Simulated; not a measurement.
# Sc3InC: a trial structure relaxed, part 2 of 3

Where does Sc3InC go from the start given, lithium niobate type (R3c, No. 161)?

DFT PBE, scalar-relativistic, plane waves, PAW. Earlier steps stand in the parts before.

### Step 3. Rough relaxation on the coarse mesh

Contents of input.yaml:

```yaml
crystal:
  lattice:
    - [3.1436468957, 1.8149853816, 5.6454801687]
    - [-3.1436468957, 1.8149853816, 5.6454801687]
    - [0.0, -3.629970763, 5.6454801687]
  atoms:
    - { symbol: Sc, position: [0.11165, 0.35879, 0.72087] }
    - { symbol: Sc, position: [0.72087, 0.11165, 0.35879] }
    - { symbol: Sc, position: [0.35879, 0.72087, 0.11165] }
    - { symbol: Sc, position: [0.22087, 0.85879, 0.61165] }
    - { symbol: Sc, position: [0.85879, 0.61165, 0.22087] }
    - { symbol: Sc, position: [0.61165, 0.22087, 0.85879] }
    - { symbol: In, position: [6.0e-05, 6.0e-05, 6.0e-05] }
    - { symbol: In, position: [0.50006, 0.50006, 0.50006] }
    - { symbol: C, position: [0.2803, 0.2803, 0.2803] }
    - { symbol: C, position: [0.7803, 0.7803, 0.7803] }
basis:
  ecutwfc: 420
kpoints:
  mp_grid: { grid: [3, 3, 3] }
hamiltonian:
  xc: pbe
scf:
  occupations: { method: gaussian, width: 0.1 }
  lower_state_search: "off"
output:
  forces: true
  stress: true
  eigenvalues: true
relax:
  adjacent_minimum: "off"
  f_tol: 0.04
  max_steps: 70
  cell: { stress_tol: 0.4 }
```

The run is started by

```console
> dft run input.yaml --threads 1 --pin off --max-ram 2560MiB --backend cpu --events-out ev --progress --plain --runs-dir out
```

Log:

```text
Warning: RAYON_NUM_THREADS=1 ignored (pool sized by the plan → 1); use --threads N
Engine: dft, aarch64-unknown-linux-gnu
Pseudopotentials: kind: paw
Pseudopotential: Sc, paw, valence charge 11, recommended cutoff 420 eV (normal), Sc.paw
Pseudopotential: In, paw, valence charge 13, recommended cutoff 420 eV (normal), In.paw
Pseudopotential: C, paw, valence charge 4, recommended cutoff 420 eV (normal), C.paw
Functional definition: PBE
  parameter kappa = 0.804
  parameter beta = 0.06672455060314922
  exchange = pbe_x(kappa = kappa, mu = beta*pi^2/3)
  correlation = pbe_c(beta = beta)
Crystal: 10 atoms, lattice volume = 193.268 Å³
Basis set: ecut = 420 eV, 3793 PW (Γ), exchange–correlation on 90×90×90 points (8 copies of the dense FFT grid, shifted against one another)
Bands: 60, of which v1, the nominal top of the filled ones, is band 50 counted from 1 (49 counted from 0)
Symmetry: 6 space group operations
Space group: R3c (ITA 161), of the structure as read, at distance tolerance 5.8e-5 Å
k-points: 6 of 27 (time reversal used)
Non-local potential: Sc, projectors of the file, l = 0: 3, l = 1: 2, l = 2: 3, l = 3: 1
Non-local potential: In, projectors of the file, l = 0: 2, l = 1: 2, l = 2: 2, l = 3: 2
Non-local potential: C, projectors of the file, l = 0: 2, l = 1: 2, l = 2: 1
PAW form: soft (Blöchl's): semilocal exchange-correlation on the pseudo side does not see the compensation charge
PAW one-centre angular grid: Sc, 590 points (default); XC on 64 Gauss nodes
PAW one-centre angular grid: In, 590 points (default); XC on 64 Gauss nodes
PAW one-centre angular grid: C, 110 points (default); XC on 64 Gauss nodes
Initial density: superposition of atomic densities (neutral atoms: chi_scale 0, normalization atom), corrected by the library's trained network
Initial wavefunctions: pseudopotential atomic-orbital guess
Functional: x = pbe(κ = 0.804, μ = 0.2195149727645171), c = pbe(β = 0.06672455060314922)
SCF iter   1: F=—  HF=-24500.809080 eV  |F-HF|=—  |Δ(HF+E_count)|=         —  Δρ=5.63e-3  dr2=8.84e-2  ethr=1.77e-3  ⟨swp⟩=6.2  Hψ=1311  notcnv=0
preconditioner: auto → Resta (q_TF=auto, 2.445 Å⁻¹)  ε∞=5.7  [insulator: Δε(μ)=0.465 eV  Ē_g=8.848 eV  σ=0.100 eV  W_gap=1.00  n_scr=58 (ndim 8)  ℏωp=19.3 eV  f_vac=0.000  D(μ)=0.03/eV (n_scr^D=0)  ε∞_Penn≈5.7]
SCF iter   2: F=—  HF=-24500.798031 eV  |F-HF|=—  |Δ(HF+E_count)|=   1.10e-2  Δρ=3.22e-3  dr2=2.85e-2  ethr=8.84e-5  ⟨swp⟩=2.0  Hψ=449  notcnv=0
SCF iter   3: F=—  HF=-24500.792803 eV  |F-HF|=—  |Δ(HF+E_count)|=   5.23e-3  Δρ=6.64e-4  dr2=1.17e-3  ethr=2.85e-5  ⟨swp⟩=2.0  Hψ=427  notcnv=0
SCF iter   4: F=—  HF=-24500.792708 eV  |F-HF|=—  |Δ(HF+E_count)|=   9.47e-5  Δρ=2.09e-4  dr2=1.07e-4  ethr=1.17e-6  ⟨swp⟩=2.0  Hψ=439  notcnv=0
SCF iter   5: F=—  HF=-24500.792723 eV  |F-HF|=—  |Δ(HF+E_count)|=   1.49e-5  Δρ=7.56e-5  dr2=1.46e-5  ethr=1.07e-7  ⟨swp⟩=2.0  Hψ=438  notcnv=0
SCF iter   6: F=—  HF=-24500.792761 eV  |F-HF|=—  |Δ(HF+E_count)|=   3.73e-5  Δρ=2.01e-5  dr2=1.02e-6  ethr=1.46e-8  ⟨swp⟩=2.0  Hψ=439  notcnv=0
SCF iter   7: F=-24500.792761 eV  HF=-24500.792761 eV  |F-HF|=9.31e-9  |Δ(HF+E_count)|=   1.15e-7  Δρ=4.25e-6  dr2=3.86e-8  ethr=1.00e-10  ⟨swp⟩=9.7  Hψ=1611  notcnv=0
SCF 1 converged in 7 iterations: F = -24500.792761 eV  dr2 = 3.86e-8
relax step   1: F+E_penalty+E_count = -24500.79276072 eV  Δ(F+E_penalty+E_count) = +0.000e0 eV  max|allowed force component| = 5.689e0 eV/Å  Δτ_max = 0.0000 Å  P = +23.355 GPa  Ω = 193.268 Å³  (7 SCF iters, dr2 threshold 1.00e-7 eV, accepted)
Crystal: 10 atoms, lattice volume = 208.041 Å³
Basis set: ecut = 420 eV, 4081 PW (Γ), exchange–correlation on 90×90×90 points (8 copies of the dense FFT grid, shifted against one another)
Initial density: handed on by an earlier stage of this run
Initial wavefunctions: those handed on with the density
iter 1 solved again at ethr=2.03e-3 eV; its pass at ethr=3.10e-3 eV (dr2=2.03e0 eV) is discarded
SCF iter   1: F=—  HF=-24507.960877 eV  |F-HF|=—  |Δ(HF+E_count)|=         —  Δρ=2.24e-2  dr2=2.04e0  ethr=2.03e-3  ⟨swp⟩=1.0  Hψ=2107  notcnv=0
preconditioner: auto → Resta (q_TF=auto, 2.415 Å⁻¹)  ε∞=5.7  [insulator: Δε(μ)=0.435 eV  Ē_g=8.548 eV  σ=0.100 eV  W_gap=1.00  n_scr=58 (ndim 8)  ℏωp=18.6 eV  f_vac=0.000  D(μ)=0.04/eV (n_scr^D=0)  ε∞_Penn≈5.7]
SCF iter   2: F=—  HF=-24507.637719 eV  |F-HF|=—  |Δ(HF+E_count)|=   3.23e-1  Δρ=7.28e-3  dr2=1.51e-1  ethr=2.03e-3  ⟨swp⟩=2.2  Hψ=517  notcnv=0
SCF iter   3: F=—  HF=-24507.613950 eV  |F-HF|=—  |Δ(HF+E_count)|=   2.38e-2  Δρ=2.96e-3  dr2=2.21e-2  ethr=1.51e-4  ⟨swp⟩=2.0  Hψ=492  notcnv=0
SCF iter   4: F=—  HF=-24507.612181 eV  |F-HF|=—  |Δ(HF+E_count)|=   1.77e-3  Δρ=4.83e-4  dr2=6.13e-4  ethr=2.21e-5  ⟨swp⟩=2.0  Hψ=433  notcnv=0
SCF iter   5: F=—  HF=-24507.612321 eV  |F-HF|=—  |Δ(HF+E_count)|=   1.39e-4  Δρ=1.37e-4  dr2=4.85e-5  ethr=6.13e-7  ⟨swp⟩=2.0  Hψ=433  notcnv=0
SCF iter   6: F=—  HF=-24507.612334 eV  |F-HF|=—  |Δ(HF+E_count)|=   1.29e-5  Δρ=2.69e-5  dr2=1.66e-6  ethr=4.85e-8  ⟨swp⟩=3.0  Hψ=627  notcnv=0
SCF iter   7: F=-24507.612334 eV  HF=-24507.612334 eV  |F-HF|=3.98e-8  |Δ(HF+E_count)|=   4.63e-7  Δρ=7.88e-6  dr2=1.41e-7  ethr=1.00e-9  ⟨swp⟩=11.5  Hψ=1535  notcnv=0
SCF 2 converged in 7 iterations: F = -24507.612334 eV  dr2 = 1.41e-7
relax step   2: F+E_penalty+E_count = -24507.61233392 eV  Δ(F+E_penalty+E_count) = -6.820e0 eV  max|allowed force component| = 3.398e0 eV/Å  Δτ_max = 0.1946 Å  P = +7.778 GPa  Ω = 208.041 Å³  energy of the carried Pulay correction = -7.707e-3 eV  (7 SCF iters, dr2 threshold 1.00e-6 eV, accepted)
Crystal: 10 atoms, lattice volume = 209.313 Å³
Basis set: ecut = 420 eV, 4105 PW (Γ), exchange–correlation on 90×90×90 points (8 copies of the dense FFT grid, shifted against one another)
iter 1 solved again at ethr=1.77e-3 eV; its pass at ethr=3.10e-3 eV (dr2=1.77e0 eV) is discarded
SCF iter   1: F=—  HF=-24511.658472 eV  |F-HF|=—  |Δ(HF+E_count)|=         —  Δρ=2.09e-2  dr2=1.77e0  ethr=1.77e-3  ⟨swp⟩=1.0  Hψ=1902  notcnv=0
preconditioner: auto → Resta (q_TF=auto, 2.412 Å⁻¹)  ε∞=5.8  [insulator: Δε(μ)=0.437 eV  Ē_g=8.418 eV  σ=0.100 eV  W_gap=1.00  n_scr=58 (ndim 8)  ℏωp=18.5 eV  f_vac=0.000  D(μ)=0.04/eV (n_scr^D=0)  ε∞_Penn≈5.8]
SCF iter   2: F=—  HF=-24511.364730 eV  |F-HF|=—  |Δ(HF+E_count)|=   2.94e-1  Δρ=6.89e-3  dr2=1.43e-1  ethr=1.77e-3  ⟨swp⟩=2.0  Hψ=514  notcnv=0
SCF iter   3: F=—  HF=-24511.340917 eV  |F-HF|=—  |Δ(HF+E_count)|=   2.38e-2  Δρ=2.70e-3  dr2=1.82e-2  ethr=1.43e-4  ⟨swp⟩=2.0  Hψ=496  notcnv=0  defer=1
SCF iter   4: F=—  HF=-24511.339489 eV  |F-HF|=—  |Δ(HF+E_count)|=   1.43e-3  Δρ=4.96e-4  dr2=5.39e-4  ethr=1.82e-5  ⟨swp⟩=2.0  Hψ=427  notcnv=0  defer=1
SCF iter   5: F=—  HF=-24511.339654 eV  |F-HF|=—  |Δ(HF+E_count)|=   1.65e-4  Δρ=1.34e-4  dr2=5.13e-5  ethr=5.39e-7  ⟨swp⟩=2.0  Hψ=428  notcnv=0  defer=1
SCF iter   6: F=—  HF=-24511.339669 eV  |F-HF|=—  |Δ(HF+E_count)|=   1.42e-5  Δρ=2.82e-5  dr2=2.27e-6  ethr=5.13e-8  ⟨swp⟩=2.0  Hψ=439  notcnv=0  defer=1
SCF iter   7: F=-24511.339669 eV  HF=-24511.339669 eV  |F-HF|=6.38e-8  |Δ(HF+E_count)|=   1.93e-7  Δρ=8.14e-6  dr2=1.40e-7  ethr=1.00e-9  ⟨swp⟩=11.2  Hψ=1586  notcnv=0
SCF 3 converged in 7 iterations: F = -24511.339669 eV  dr2 = 1.40e-7
relax step   3: F+E_penalty+E_count = -24511.33966865 eV  Δ(F+E_penalty+E_count) = -3.727e0 eV  max|allowed force component| = 2.472e0 eV/Å  Δτ_max = 0.1949 Å  P = +2.731 GPa  Ω = 209.313 Å³  energy of the carried Pulay correction = -8.344e-3 eV  (7 SCF iters, dr2 threshold 1.00e-6 eV, accepted)
[... 12 lines left out ...]
relax step   4: F+E_penalty+E_count = -24514.16623383 eV  Δ(F+E_penalty+E_count) = -2.827e0 eV  max|allowed force component| = 1.899e0 eV/Å  Δτ_max = 0.2000 Å  P = +1.711 GPa  Ω = 201.500 Å³  energy of the carried Pulay correction = -4.365e-3 eV  (7 SCF iters, dr2 threshold 1.00e-6 eV, accepted)
[... 12 lines left out ...]
relax step   5: F+E_penalty+E_count = -24516.71442023 eV  Δ(F+E_penalty+E_count) = -2.548e0 eV  max|allowed force component| = 1.620e0 eV/Å  Δτ_max = 0.1947 Å  P = -0.148 GPa  Ω = 196.816 Å³  energy of the carried Pulay correction = -1.904e-3 eV  (7 SCF iters, dr2 threshold 1.00e-6 eV, accepted)
[... 12 lines left out ...]
relax step   6: F+E_penalty+E_count = -24518.39254750 eV  Δ(F+E_penalty+E_count) = -1.678e0 eV  max|allowed force component| = 1.198e0 eV/Å  Δτ_max = 0.2000 Å  P = +0.844 GPa  Ω = 189.351 Å³  energy of the carried Pulay correction = +2.143e-3 eV  (7 SCF iters, dr2 threshold 1.00e-6 eV, accepted)
[... 11 lines left out ...]
relax step   7: F+E_penalty+E_count = -24519.18828114 eV  Δ(F+E_penalty+E_count) = -7.957e-1 eV  max|allowed force component| = 2.121e-1 eV/Å  Δτ_max = 0.2000 Å  P = +0.524 GPa  Ω = 187.850 Å³  energy of the carried Pulay correction = +2.976e-3 eV  (6 SCF iters, dr2 threshold 1.00e-6 eV, accepted)
[... 10 lines left out ...]
relax step   8: F+E_penalty+E_count = -24519.26585778 eV  Δ(F+E_penalty+E_count) = -7.758e-2 eV  max|allowed force component| = 8.204e-3 eV/Å  Δτ_max = 0.1091 Å  P = +0.057 GPa  Ω = 188.685 Å³  energy of the carried Pulay correction = +2.512e-3 eV  (6 SCF iters, dr2 threshold 1.00e-6 eV, accepted)
Initial wavefunctions: pseudopotential atomic-orbital guess (no wavefunctions were taken with the density)
iter 1 solved again at ethr=3.71e-8 eV; its pass at ethr=3.10e-3 eV (dr2=3.71e-5 eV) is discarded
SCF iter   1: F=—  HF=-24519.265407 eV  |F-HF|=—  |Δ(HF+E_count)|=         —  Δρ=1.27e-4  dr2=3.48e-6  ethr=3.71e-8  ⟨swp⟩=3.3  Hψ=2202  notcnv=0
preconditioner: auto → Resta (q_TF=auto, 2.454 Å⁻¹)  ε∞=6.1  [insulator: Δε(μ)=0.372 eV  Ē_g=8.630 eV  σ=0.100 eV  W_gap=0.66  n_scr=58 (ndim 8)  ℏωp=19.5 eV  f_vac=0.000  D(μ)=1.15/eV (n_scr^D=0)  ε∞_Penn≈6.1]
SCF iter   2: F=—  HF=-24519.265555 eV  |F-HF|=—  |Δ(HF+E_count)|=   1.48e-4  Δρ=6.68e-5  dr2=9.50e-7  ethr=3.48e-9  ⟨swp⟩=2.0  Hψ=424  notcnv=0
SCF iter   3: F=-24519.265560 eV  HF=-24519.265560 eV  |F-HF|=5.65e-9  |Δ(HF+E_count)|=   5.05e-6  Δρ=3.06e-6  dr2=4.72e-9  ethr=6.40e-12  ⟨swp⟩=5.7  Hψ=1630  notcnv=0
SCF 9 converged in 3 iterations: F = -24519.265560 eV  dr2 = 4.72e-9
relax step   9: F+E_penalty+E_count = -24519.26555994 eV  Δ(F+E_penalty+E_count) = +2.978e-4 eV  max|allowed force component| = 8.208e-3 eV/Å  Δτ_max = 0.0000 Å  P = +0.044 GPa  Ω = 188.685 Å³  stress off target by 1.32e-1 GPa  SCF on the basis re-selected at this cell (its energy is not comparable with the rows above)  (3 SCF iters)
basis re-selected at this cell: Δ(F+E_penalty+E_count) = +2.978e-4 eV, ΔP = -0.014 GPa vs the last step (what re-selecting the basis moved, of the pressure what is left beyond the Pulay correction that the steps carried, after the strain that the cell walked since its last selection, with what the two solves' SCF thresholds leave and, on support functions, any second-order correction that the steps lacked; it is no measure of the basis error at this ecutwfc). This SCF's stress stands 1.32e-1 GPa from its target on what of the cell is left free (relax.cell.stress_tol is 4.00e-1 GPa) and its largest allowed force component is 8.21e-3 eV/Å (relax.f_tol is 4.00e-2 eV/Å): within both
SCF converged after 3 iterations
Free energy (F): -24519.265560 eV
Harris-Foulkes:  -24519.265560 eV  (|F-HF|=5.65e-9)
Internal energy: -24519.259830 eV  (E = F + TS)
E sigma→0 (E₀):  -24519.262695 eV
Entropy (-TS):   -0.005730 eV (-0.573 meV/atom)
Fermi energy:    10.736009 eV
--- Per-component energies (eV) ---
  E_band       = -888.728162
  E_kinetic    = 2234.075491
  E_local      = -6916.608895  (includes V_loc(G=0)·N_el)
  E_nonlocal   = 1274.145883
  E_hartree    = 2465.572745
  E_xc         = -1159.455297
  E_vxc        = -1101.882334  (∫ρ·V_xc dr)
  E_paw        = -14236.263221  (= ΣΔE_a)
  E_vpaw       = -1309.602814  (= ΣTr[D̂ρ^β])
  E_aug_tail   = 0.000126  (compensation charges beyond the density's cutoff)
  E_ewald      = -8180.726662
  E_smearing   = -0.005730  (= −TS)
  E_closure    = -0.000000  (closes the sum)
  Σ components = -24519.265560   (vs F -24519.265560, Δ=0.00e0)
--- Forces (eV/Å), atoms counted from 1 ---
  atom   1  Sc    -0.00432556     0.00161504     0.00400418
  atom   2  Sc     0.00076411    -0.00455356     0.00400418
  atom   3  Sc     0.00356145     0.00293852     0.00400418
  atom   4  Sc    -0.00356145     0.00293852     0.00400418
  atom   5  Sc     0.00432556     0.00161504     0.00400418
  atom   6  Sc    -0.00076411    -0.00455356     0.00400418
  atom   7  In    -0.00000000    -0.00000000    -0.00820769
  atom   8  In     0.00000000    -0.00000000    -0.00820769
  atom   9  C     -0.00000000    -0.00000000    -0.00380523
  atom  10  C     -0.00000000    -0.00000000    -0.00380523
  max |Σ_I F_I| component: 7.65e-7 eV/Å
--- Stress (GPa, compression-positive) ---
       -0.000303      -0.000000       0.000000
       -0.000000      -0.000303       0.000000
        0.000000       0.000000       0.131706
  P = ⅓ Tr σ = 0.0437 GPa (0.437 kbar)
--- Band table (eV; the first three rows and the last of 6) ---
  k-point 0: bands = ["-38.4780", "-38.4279", "-38.4279", "-38.4277", "-38.4034", "-38.4034", "-17.3350", "-17.2641", "-17.2641", "-17.2636", "-17.2515", "-17.2515", "-17.2503", "-17.1004", "-17.0995", "-17.0995", "-16.9994", "-16.9992", "-16.9992", "-16.8900", "-16.8900", "-16.8893", "-16.8254", "-16.8254", "-2.8192", "-2.8192", "-2.8191", "-2.8092", "-2.8092", "-2.8064", "-2.8064", "-2.8063", "-2.7631", "-2.7631", "0.5306", "2.3740", "4.4839", "5.9287", "7.1526", "7.1526", "7.1555", "9.5964", "9.5978", "9.5978", "9.7789", "9.7789", "9.7832", "10.3935", "10.3935", "10.7656", "10.7656", "10.7684", "12.1129", "12.1129", "12.1198", "12.3882", "12.3937", "12.3937", "13.1701", "13.1701"]
  k-point 1: bands = ["-38.4655", "-38.4405", "-38.4218", "-38.4216", "-38.4095", "-38.4095", "-17.2839", "-17.2605", "-17.2286", "-17.2280", "-17.2049", "-17.2012", "-17.2004", "-17.1173", "-17.1167", "-17.0747", "-17.0422", "-17.0418", "-17.0245", "-16.9995", "-16.8872", "-16.8867", "-16.8586", "-16.8584", "-2.8110", "-2.8109", "-2.8104", "-2.8055", "-2.8054", "-2.8038", "-2.7936", "-2.7935", "-2.7712", "-2.7712", "0.9393", "1.8468", "4.8690", "5.6734", "7.5814", "7.5830", "7.6722", "8.6539", "8.6541", "9.2173", "9.5473", "9.7630", "9.7667", "9.8480", "10.2182", "10.2212", "11.1578", "11.1593", "12.0041", "12.0072", "12.5123", "12.5348", "12.6051", "12.6100", "12.8454", "12.8465"]
  k-point 2: bands = ["-38.4622", "-38.4280", "-38.4280", "-38.4279", "-38.4191", "-38.4033", "-17.2655", "-17.2295", "-17.2112", "-17.2103", "-17.1973", "-17.1970", "-17.1939", "-17.1163", "-17.1158", "-17.1045", "-17.0648", "-17.0646", "-16.9996", "-16.9650", "-16.9297", "-16.9154", "-16.9149", "-16.8257", "-2.8184", "-2.8050", "-2.8040", "-2.8040", "-2.8018", "-2.8010", "-2.8009", "-2.7854", "-2.7810", "-2.7598", "0.9751", "1.8928", "4.8760", "5.8854", "7.0702", "7.0720", "8.0860", "8.3630", "9.2838", "9.3573", "9.3575", "9.5065", "9.5101", "10.0900", "10.3597", "10.3613", "10.9904", "11.0971", "12.2104", "12.2122", "12.2723", "12.3438", "12.3489", "12.5933", "12.8505", "12.9296"]
  k-point 5: bands = ["-38.4490", "-38.4467", "-38.4281", "-38.4219", "-38.4133", "-38.4094", "-17.2462", "-17.2200", "-17.2103", "-17.1874", "-17.1711", "-17.1696", "-17.1474", "-17.1352", "-17.1208", "-17.0922", "-17.0744", "-17.0720", "-17.0538", "-17.0323", "-16.9525", "-16.9086", "-16.8815", "-16.8513", "-2.8107", "-2.8040", "-2.8039", "-2.8036", "-2.8007", "-2.8002", "-2.7906", "-2.7899", "-2.7719", "-2.7710", "1.4128", "1.4187", "5.2728", "5.3430", "7.4893", "7.8997", "7.9468", "8.0835", "8.6378", "8.9883", "9.2121", "9.2182", "9.7536", "10.0553", "10.0614", "10.2364", "11.5630", "11.6571", "11.7393", "11.7563", "12.2995", "12.4380", "12.4481", "12.4973", "13.0021", "13.2218"]
--- Relaxed structure (8 steps of the walk, 8 accepted, 1 SCFs on fresh bases) ---
  F+E_penalty+E_count = -24519.26555994 eV   max|allowed force component| = 8.208e-3 eV/Å   (the final SCF, on the basis selected at the relaxed cell)
  cell:  # Å, volume = 188.6846 Å³
    - [3.2198836084628897, 1.859000668136333, 5.253702311824388]
    - [-3.2198836084628897, 1.859000668136333, 5.253702311824388]
    - [6.1742650740093706e-18, -3.7180013361796056, 5.253702311857317]
  atoms:
    - { symbol: Sc, position: [0.04434733801606927, 0.543968755051597, 0.5445865927506656] }
    - { symbol: Sc, position: [0.5445865927506655, 0.04434733801606916, 0.5439687550515968] }
    - { symbol: Sc, position: [0.543968755051597, 0.5445865927506656, 0.044347338016069215] }
    - { symbol: Sc, position: [0.04458659275066562, 1.043968755051597, 0.5443473380160693] }
    - { symbol: Sc, position: [1.0439687550515968, 0.5443473380160692, 0.04458659275066551] }
    - { symbol: Sc, position: [0.5443473380160694, 0.04458659275066573, 1.0439687550515973] }
    - { symbol: In, position: [0.04442588708579996, 0.04442588708579997, 0.044425887085799955] }
    - { symbol: In, position: [0.5444258870857999, 0.5444258870857999, 0.5444258870857999] }
    - { symbol: C, position: [0.29434142709586847, 0.29434142709586847, 0.2943414270958684] }
    - { symbol: C, position: [0.7943414270958684, 0.7943414270958684, 0.7943414270958683] }
```

Wall time 2.2 min (1 thread of Arm Neoverse N1, shared host); peak memory 0.46 GiB.

Step by step:

| step | energy from step 1 (eV/cell) | largest force component (eV/Å) | pressure (GPa) | volume (Å³) |
| --- | --- | --- | --- | --- |
| 1 | 0.0000 | 5.6892 | 23.35 | 193.27 |
| 2 | -6.8196 | 3.3980 | 7.78 | 208.04 |
| 3 | -10.5469 | 2.4724 | 2.73 | 209.31 |
| 4 | -13.3735 | 1.8989 | 1.71 | 201.50 |
| 5 | -15.9217 | 1.6204 | -0.15 | 196.82 |
| 6 | -17.5998 | 1.1983 | 0.84 | 189.35 |
| 7 | -18.3955 | 0.2121 | 0.52 | 187.85 |
| 8 | -18.4731 | 0.0082 | 0.06 | 188.68 |
| 9 | -18.4728 | 0.0082 | 0.04 | 188.68 |

Step 1 is the start. Step 9 repeats the geometry before it on a plane-wave basis chosen anew for that cell, so its energy need not be comparable with the rows above.

Lengths and angles in the start's conventional setting:

|  | before | after | change |
| --- | --- | --- | --- |
| a (Å) | 6.287 | 6.440 | +2.4 % |
| b (Å) | 6.287 | 6.440 | +2.4 % |
| c (Å) | 16.936 | 15.761 | -6.9 % |
| volume (Å³/atom) | 19.33 | 18.87 | -2.4 % |
| shortest distance (Å) | 2.292 | 2.276 | -0.7 % |
| space group (0.01 Å) | R3c | Pm-3m | changed |

Forces and stress were held to the start's 6 operations: a distortion of lower symmetry was not tested.

(Part 2 of 3 ends here.)
